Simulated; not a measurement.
**NiHg: stress in a strained cell**

Aim: deform NiHg (x and y strained by +1 %, z held) and compute stress, forces and field gradients with LAPW, PAW and all-electron datasets made for the crystal.

Method: DFT PBE, scalar-relativistic.

3 further runs of the same task are left out: 3 that didn't finish.

### Step 1. The system as given

It takes space group P4/mmm (No. 123, tetragonal). The conventional cell has a = 2.985 Å, b = 2.985 Å, c = 3.140 Å, α = 90.00°, β = 90.00°, γ = 90.00°. Ni (site symmetry 4/mmm) has 8 Hg at 2.63 Å and 4 Ni at 2.98 to 2.99 Å as nearest neighbours. Hg (site symmetry 4/mmm) has 8 Ni at 2.63 Å and 4 Hg at 2.98 Å as nearest neighbours.

Coordinates:

```cif
data_structure
_symmetry_space_group_name_H-M 'P 1'
_symmetry_Int_Tables_number 1
_cell_length_a 2.9850
_cell_length_b 2.9850
_cell_length_c 3.1400
_cell_angle_alpha 90.000
_cell_angle_beta 90.000
_cell_angle_gamma 90.000
_cell_volume 27.98
loop_
_atom_site_label
_atom_site_type_symbol
_atom_site_fract_x
_atom_site_fract_y
_atom_site_fract_z
_atom_site_occupancy
Ni1 Ni 0.50000 0.50000 0.50000 1
Hg1 Hg 0.00000 0.00000 0.00000 1
```

Atoms are numbered in the order of the input: Ni1, Hg2.

### Step 2. After the deformation

Space group P4/mmm before, P4/mmm after.

### Step 3. LAPW, all electrons

Input file input.yaml:

```yaml
crystal:
  lattice:
    - [3.01485, 0.0, 0.0]
    - [0.0, 3.01485, 0.0]
    - [0.0, 0.0, 3.14]
  atoms:
    - { symbol: Ni, position: [0.5, 0.5, 0.5], spin: 1.5 }
    - { symbol: Hg, position: [0.0, 0.0, 0.0] }
magnetization:
  spin_polarized: true
kpoints:
  mp_grid: { grid: [14, 14, 13] }
scf:
  occupations: { method: fermi_dirac, width: 0.05 }
hamiltonian:
  xc: pbe
  pseudopotentials: { kind: all_electron, lapw: { basis_error: 0.00025 } }
output:
  forces: true
  stress: true
  eigenvalues: true
```

### Step 4. PAW on the default files

input.yaml, as its differences from that of step 3:

```diff
@@ -16,3 +16,3 @@
   xc: pbe
-  pseudopotentials: { kind: all_electron, lapw: { basis_error: 0.00025 } }
+  pseudopotentials: { kind: paw }
 output:
@@ -21 +21,2 @@
   eigenvalues: true
+  efg: { contact_densities: true }
```

### Step 5. All-electron PAW on datasets made for the crystal

input.yaml, as its differences from that of step 4:

```diff
@@ -16,3 +16,3 @@
   xc: pbe
-  pseudopotentials: { kind: paw }
+  pseudopotentials: { kind: all_electron, datasets: crystal }
 output:
```

(Steps that only read results are left out.)

Before running it: what results should come out? Wanted: pressure; largest shear or deviatoric stress.

**Answer**, as computed:

```
                                 quantity                                              value
                                 pressure  LAPW 14.14, PAW 14.16, crystal datasets 14.14 GPa
largest shear or deviatoric stress (LAPW)                                           0.31 GPa
```

In words: The largest part of the stress beyond the pressure is 0.31 GPa in size, in the zz component; the atoms are carried along and not relaxed. No run of the undeformed cell stands beside it, so the pressure holds what the given cell had before the change. PAW: stress within 0.02 GPa of LAPW. Crystal datasets: stress within 0.01 GPa of LAPW. Spin-orbit coupling is left out, though the cell holds Hg; in elements this heavy it can shift bands and gaps by tenths of an eV.

Time and hardware: 3 timed runs behind this (inputs of 2 atoms) needed 16 s to 2.9 min of wall time each, on one thread (processor not recorded). The program was a development build.
